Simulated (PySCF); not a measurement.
# From one method to the next for Rb

Starting from one script, swap the method and compare what comes out for Rb.

Computed with PySCF 2.14.0. Level: method and basis as typed in the scripts.

4 further runs of the same task are left out: 2 for a known fault of the program, 2 that didn't finish.

## Step 1: The atom

Rb: 1 atom, charge 0, spin multiplicity 2.

## Step 2: The run that the others are compared with

input.py

```python
from pyscf import gto, scf, cc

mol = gto.M(
    atom='Rb 0 0 0',
    basis='jorge-tzp-dkh',
    charge=0,
    spin=1,
    verbose=4,
)
mf = scf.UHF(mol)
mf = mf.sfx2c1e()
mf.kernel()
mycc = cc.CCSD(mf, frozen=9)
mycc.kernel()
e = mycc.ipccsd(nroots=5)[0]
print('roots (eV) =', (e*27.211386).round(3))
mf.dip_moment()
print('orbital energies (hartree):', [e[max(0, n-3):n+3].round(4) for e, n in zip(mf.mo_energy, mol.nelec)])
```

Started as:

```bash
> OMP_NUM_THREADS=1 python input.py
```

Its log is not repeated here.

Base result: E(SCF) = -2978.907171 Eh, 7 cycles, E(CCSD) − E(SCF) = -0.13674 Eh, ⟨S²⟩ = 0.750, ionisation roots 4.081, 21.160, 21.160, 21.160, 21.291 eV.

## Step 3: TDHF

Variant 1 changes step after the SCF: eomip → tddft; number of roots: 5 → 4.

input.py

```python
from pyscf import gto, scf, tdscf

mol = gto.M(
    atom='Rb 0 0 0',
    basis='jorge-tzp-dkh',
    charge=0,
    spin=1,
    verbose=4,
)
mf = scf.UHF(mol)
mf = mf.sfx2c1e()
mf.kernel()
td = tdscf.TDHF(mf)
td.nstates = 4
td.kernel()
td.analyze()
mf.dip_moment()
print('orbital energies (hartree):', [e[max(0, n-3):n+3].round(4) for e, n in zip(mf.mo_energy, mol.nelec)])
```

Started as:

```bash
> OMP_NUM_THREADS=1 python input.py
```

The program printed:

```text
PySCF version 2.14.0

[INPUT] verbose = 4
[INPUT] num. atoms = 1
[INPUT] num. electrons = 37
[INPUT] charge = 0
[INPUT] spin (= nelec alpha-beta = 2S) = 1
[INPUT] symmetry False subgroup None
[INPUT] Mole.unit = angstrom
[INPUT] Symbol           X                Y                Z      unit          X                Y                Z       unit  Magmom
[INPUT]  1 Rb     0.000000000000   0.000000000000   0.000000000000 AA    0.000000000000   0.000000000000   0.000000000000 Bohr   0.0

nuclear repulsion = 0
number of shells = 20
number of NR pGTOs = 110
number of NR cGTOs = 52
basis = jorge-tzp-dkh
ecp = {}

******** <class 'pyscf.x2c.sfx2c1e.sfX2C1eUHF'> ********
method = sfX2C1eUHF
initial guess = minao
damping factor = 0
level_shift factor = 0
DIIS = <class 'pyscf.scf.diis.CDIIS'>
diis_start_cycle = 1
diis_space = 8
diis_damp = 0
SCF conv_tol = 1e-09
SCF conv_tol_grad = None
SCF max_cycles = 50
direct_scf = True
direct_scf_tol = 1e-13
number electrons alpha = 19  beta = 18

******** <class 'pyscf.x2c.sfx2c1e.SpinFreeX2CHelper'> ********
approx = 1e
xuncontract = 1
Set gradient conv threshold to 3.16228e-05
init E= -2978.79626878308
[... the frontier-level lines of each cycle are left out ...]

cycle= 1 E= -2978.90688559851  delta_E= -0.111  |g|= 0.0335  |ddm|= 0.984
cycle= 2 E= -2978.90714319641  delta_E= -0.000258  |g|= 0.00462  |ddm|= 0.132
cycle= 3 E= -2978.90716731948  delta_E= -2.41e-05  |g|= 0.00156  |ddm|= 0.0342
cycle= 4 E= -2978.9071703192  delta_E= -3e-06  |g|= 0.000506  |ddm|= 0.0115
cycle= 5 E= -2978.90717066356  delta_E= -3.44e-07  |g|= 9.42e-05  |ddm|= 0.00431
cycle= 6 E= -2978.9071706716  delta_E= -8.04e-09  |g|= 1.03e-05  |ddm|= 0.00043
cycle= 7 E= -2978.9071706717  delta_E= -1e-10  |g|= 1.35e-06  |ddm|= 6.4e-05
Extra cycle  E= -2978.9071706717  delta_E= -1.82e-12  |g|= 3.86e-07  |ddm|= 7.08e-06
converged SCF energy = -2978.9071706717  <S^2> = 0.75036206  2S+1 = 2.000362

******** <class 'pyscf.tdscf.uhf.TDHF'> for <class 'pyscf.x2c.sfx2c1e.sfX2C1eUHF'> ********
nstates = 4
deg_eia_thresh = 1.000e-03
wfnsym = None
conv_tol = 1e-05
eigh lindep = 1e-12
eigh level_shift = 0
eigh max_cycle = 100

Excitation energies (eV)
[1.28420541 1.28420556 1.28420556 3.24420278]

** Excitation energies and oscillator strengths **
Excited State   1:      1.28421 eV    965.45 nm  f=0.3458
      19a ->   21a      0.98252
      19a ->   22a      0.13152
      19a ->   30a      0.11481
Excited State   2:      1.28421 eV    965.45 nm  f=0.3458
      19a ->   20a      0.99128
      19a ->   29a      0.11293
Excited State   3:      1.28421 eV    965.45 nm  f=0.3458
      19a ->   21a      0.13152
      19a ->   22a     -0.98252
      19a ->   28a      0.13246
Excited State   4:      3.24420 eV    382.17 nm  f=0.0000
      19a ->   23a      0.85429
      19a ->   24a     -0.11819
      19a ->   25a     -0.29102
      19a ->   27a      0.41212

** Transition electric dipole moments (AU) **
state          X           Y           Z        Dip. S.      Osc.
  1        -0.8907     -1.3007      2.9167     10.9923      0.3458
  2         1.8145      2.2857      1.5734     10.9923      0.3458
  3        -2.6280      2.0190      0.0978     10.9923      0.3458
  4        -0.0000      0.0000      0.0000      0.0000      0.0000

** Transition velocity dipole moments (imaginary part, AU) **
state          X           Y           Z        Dip. S.      Osc.
  1        -0.0427     -0.0623      0.1397      0.0252      0.3561
  2         0.0869      0.1095      0.0753      0.0252      0.3561
  3        -0.1258      0.0967      0.0047      0.0252      0.3561
  4        -0.0000     -0.0000     -0.0000      0.0000      0.0000

** Transition magnetic dipole moments (imaginary part, AU) **
state          X           Y           Z
  1        -0.0000     -0.0000     -0.0000
  2         0.0000     -0.0000      0.0000
  3         0.0000      0.0000      0.0000
  4        -0.0000     -0.0000     -0.0000
Dipole moment(X, Y, Z, Debye):  0.00000, -0.00000, -0.00000
orbital energies (hartree): [array([-0.8102, -0.8102, -0.1398,  0.0177,  0.0177,  0.0177]), array([-0.8088, -0.8088, -0.8088,  0.0221,  0.0404,  0.0404])]
```

Wall time 7.2 s (1 thread of Arm Neoverse N1, shared host).

Outcome: E(SCF) = -2978.907171 Eh (no change), 7 cycles, ⟨S²⟩ = 0.750, excitations 1.28, 1.28, 1.28, 3.24 eV.

The absorption lines that the run found.

| excitation energy (eV) | relative intensity |
| --- | --- |
| 1.28 | 100 |

## Step 4: ROHF

Variant 2 changes SCF type: UHF → ROHF.

input.py: that of step 2 with these lines changed.

```diff
@@ -9,3 +9,3 @@
 )
-mf = scf.UHF(mol)
+mf = scf.ROHF(mol)
 mf = mf.sfx2c1e()
@@ -17,2 +17,2 @@
 mf.dip_moment()
-print('orbital energies (hartree):', [e[max(0, n-3):n+3].round(4) for e, n in zip(mf.mo_energy, mol.nelec)])
+print('orbital energies (hartree):', mf.mo_energy[..., max(0, mol.nelec[1]-3):mol.nelec[0]+3].round(4))
```

Started as:

```bash
> OMP_NUM_THREADS=1 python input.py
```

The program printed:

```text
[... 19 set-up lines left out, the same as in an earlier log ...]
******** <class 'pyscf.x2c.sfx2c1e.sfX2C1eROHF'> ********
method = sfX2C1eROHF
[... 12 set-up lines left out, the same as in an earlier log ...]
num. doubly occ = 18  num. singly occ = 1
[... 5 set-up lines left out, the same as in an earlier log ...]
init E= -2978.79626878308
  HOMO = -0.0583677361398224  LUMO = 0.0294386684743839  gap/eV = 2.38933
cycle= 1 E= -2978.90688559852  delta_E= -0.111  |g|= 0.0447  |ddm|= 0.984
  HOMO = -0.059122735169334  LUMO = 0.0291701517142079  gap/eV = 2.40257
cycle= 2 E= -2978.90704369731  delta_E= -0.000158  |g|= 0.00422  |ddm|= 0.146
  HOMO = -0.0584585012136787  LUMO = 0.0294705310763523  gap/eV = 2.39267
cycle= 3 E= -2978.90704963107  delta_E= -5.93e-06  |g|= 0.00108  |ddm|= 0.0221
  HOMO = -0.0584020216836034  LUMO = 0.0295106534533329  gap/eV = 2.39223
cycle= 4 E= -2978.90704994755  delta_E= -3.16e-07  |g|= 0.000172  |ddm|= 0.00456
  HOMO = -0.0583710357910516  LUMO = 0.0295303641170951  gap/eV = 2.39192
cycle= 5 E= -2978.90704998342  delta_E= -3.59e-08  |g|= 1.72e-05  |ddm|= 0.00204
  HOMO = -0.0583711624010671  LUMO = 0.0295307238639778  gap/eV = 2.39193
cycle= 6 E= -2978.90704998353  delta_E= -1.13e-10  |g|= 1.72e-06  |ddm|= 6.27e-05
  HOMO = -0.0583714538679666  LUMO = 0.0295306209996759  gap/eV = 2.39194
Extra cycle  E= -2978.90704998353  delta_E= -1.82e-12  |g|= 3.89e-07  |ddm|= 6.15e-06
converged SCF energy = -2978.90704998353

WARN: RCCSD method does not support ROHF method. ROHF object is converted to UHF object and UCCSD method is called.

******** <class 'pyscf.cc.uccsd.UCCSD'> ********
CC2 = 0
CCSD nocc = (np.int64(10), np.int64(9)), nmo = (43, 43)
frozen orbitals 9
max_cycle = 50
direct = 0
conv_tol = 1e-07
conv_tol_normt = 1e-06
diis_space = 6
diis_start_cycle = 0
diis_start_energy_diff = 1e+09
Init t2, MP2 energy = -0.128747674577698
Init E_corr(UCCSD) = -0.128833269904258
cycle = 1  E_corr(UCCSD) = -0.134983325637008  dE = -0.00615005573  norm(t1,t2) = 0.0316077
cycle = 2  E_corr(UCCSD) = -0.136398254774872  dE = -0.00141492914  norm(t1,t2) = 0.00888993
cycle = 3  E_corr(UCCSD) = -0.13686756323285  dE = -0.000469308458  norm(t1,t2) = 0.00342206
cycle = 4  E_corr(UCCSD) = -0.136863955712428  dE = 3.60752042e-06  norm(t1,t2) = 0.000329725
cycle = 5  E_corr(UCCSD) = -0.136854779411061  dE = 9.17630137e-06  norm(t1,t2) = 8.79518e-05
cycle = 6  E_corr(UCCSD) = -0.136854657718519  dE = 1.21692542e-07  norm(t1,t2) = 1.00398e-05
cycle = 7  E_corr(UCCSD) = -0.136854690013108  dE = -3.22945894e-08  norm(t1,t2) = 1.76429e-06
cycle = 8  E_corr(UCCSD) = -0.136854681299856  dE = 8.71325262e-09  norm(t1,t2) = 3.07497e-07
UCCSD converged
E(UCCSD) = -2979.043904664833  E_corr = -0.1368546812998556

******** <class 'pyscf.cc.eom_uccsd.EOMIP'> ********
max_space = 20
max_cycle = 50
conv_tol = 1e-07
partition = None
EOM-CCSD root 0 E = 0.1499705092093361  qpwt = 0.999006  conv = True
EOM-CCSD root 1 E = 0.7775424754889224  qpwt = 0.924023  conv = True
EOM-CCSD root 2 E = 0.7775424770700314  qpwt = 0.924023  conv = True
EOM-CCSD root 3 E = 0.777542481830596  qpwt = 0.924023  conv = True
EOM-CCSD root 4 E = 0.7824662174464303  qpwt = 0.924487  conv = True
roots (eV) = [ 4.081 21.158 21.158 21.158 21.292]
Dipole moment(X, Y, Z, Debye):  0.00000, -0.00000, -0.00000
orbital energies (hartree): [-0.8095 -0.8095 -0.8095 -0.0584  0.0295  0.0295  0.0295]
```

Run time: 7.9 s. Hardware: 1 thread of Arm Neoverse N1, shared host; peak memory 0.26 GiB.

Result: E(SCF) = -2978.907050 Eh (+0.0033 eV from the base), 6 cycles, E(CCSD) − E(SCF) = -0.13685 Eh, ionisation roots 4.081, 21.158, 21.158, 21.158, 21.292 eV.

## Step 5: MP2

Variant 3 changes step after the SCF: eomip → mp2.

input.py

```python
from pyscf import gto, scf, mp

mol = gto.M(
    atom='Rb 0 0 0',
    basis='jorge-tzp-dkh',
    charge=0,
    spin=1,
    verbose=4,
)
mf = scf.UHF(mol)
mf = mf.sfx2c1e()
mf.kernel()
mp.MP2(mf, frozen=9).kernel()
mf.dip_moment()
print('orbital energies (hartree):', [e[max(0, n-3):n+3].round(4) for e, n in zip(mf.mo_energy, mol.nelec)])
```

Started as:

```bash
> OMP_NUM_THREADS=1 python input.py
```

The program printed:

```text
[... 39 set-up lines left out, the same as in an earlier log ...]
init E= -2978.79626878308
[... the frontier-level lines of each cycle are left out ...]

cycle= 1 E= -2978.90688559851  delta_E= -0.111  |g|= 0.0335  |ddm|= 0.984
cycle= 2 E= -2978.90714319641  delta_E= -0.000258  |g|= 0.00462  |ddm|= 0.132
cycle= 3 E= -2978.90716731948  delta_E= -2.41e-05  |g|= 0.00156  |ddm|= 0.0342
cycle= 4 E= -2978.9071703192  delta_E= -3e-06  |g|= 0.000506  |ddm|= 0.0115
cycle= 5 E= -2978.90717066356  delta_E= -3.44e-07  |g|= 9.42e-05  |ddm|= 0.00431
cycle= 6 E= -2978.9071706716  delta_E= -8.04e-09  |g|= 1.03e-05  |ddm|= 0.00043
cycle= 7 E= -2978.9071706717  delta_E= -1e-10  |g|= 1.35e-06  |ddm|= 6.4e-05
Extra cycle  E= -2978.9071706717  delta_E= -1.82e-12  |g|= 3.86e-07  |ddm|= 7.08e-06
converged SCF energy = -2978.9071706717  <S^2> = 0.75036206  2S+1 = 2.000362

******** <class 'pyscf.mp.ump2.UMP2'> ********
nocc = (np.int64(10), np.int64(9)), nmo = (43, 43)
frozen orbitals 9
E(UMP2) = -2979.03592738787  E_corr = -0.128756716165897
E(SCS-UMP2) = -2979.02663607594  E_corr = -0.119465404244251
E_corr(same-spin) = -0.0404338328709516
E_corr(oppo-spin) = -0.0883228832949451
Dipole moment(X, Y, Z, Debye):  0.00000, -0.00000, -0.00000
orbital energies (hartree): [array([-0.8102, -0.8102, -0.1398,  0.0177,  0.0177,  0.0177]), array([-0.8088, -0.8088, -0.8088,  0.0221,  0.0404,  0.0404])]
```

It took 1.8 s on 1 thread of Arm Neoverse N1, shared host.

Result: E(SCF) = -2978.907171 Eh (no change), 7 cycles, E(MP2) − E(SCF) = -0.12876 Eh, ⟨S²⟩ = 0.750.

## Step 6: All runs together

```
 run  E(SCF) (hartree)  from base (eV)  cycles  gap, α spin (eV)                                                after the SCF
base      -2978.907171               0       7              4.29  CCSD correlation -3.721 eV, core frozen, first root 4.08 eV
TDHF      -2978.907171          0.0000       7              4.29                                    lowest root found 1.28 eV
ROHF      -2978.907050         +0.0033       6               n/a  CCSD correlation -3.724 eV, core frozen, first root 4.08 eV
 MP2      -2978.907171          0.0000       7              4.29                       MP2 correlation -3.504 eV, core frozen
```

Wall time on 1 thread of Arm Neoverse N1, shared host, start-up included: base 7.9 s; TDHF 7.2 s; ROHF 7.9 s; MP2 1.8 s.

What this shows: Total energies from different bases, Hamiltonians or methods carry different errors, so properties are taken as differences within one set-up.
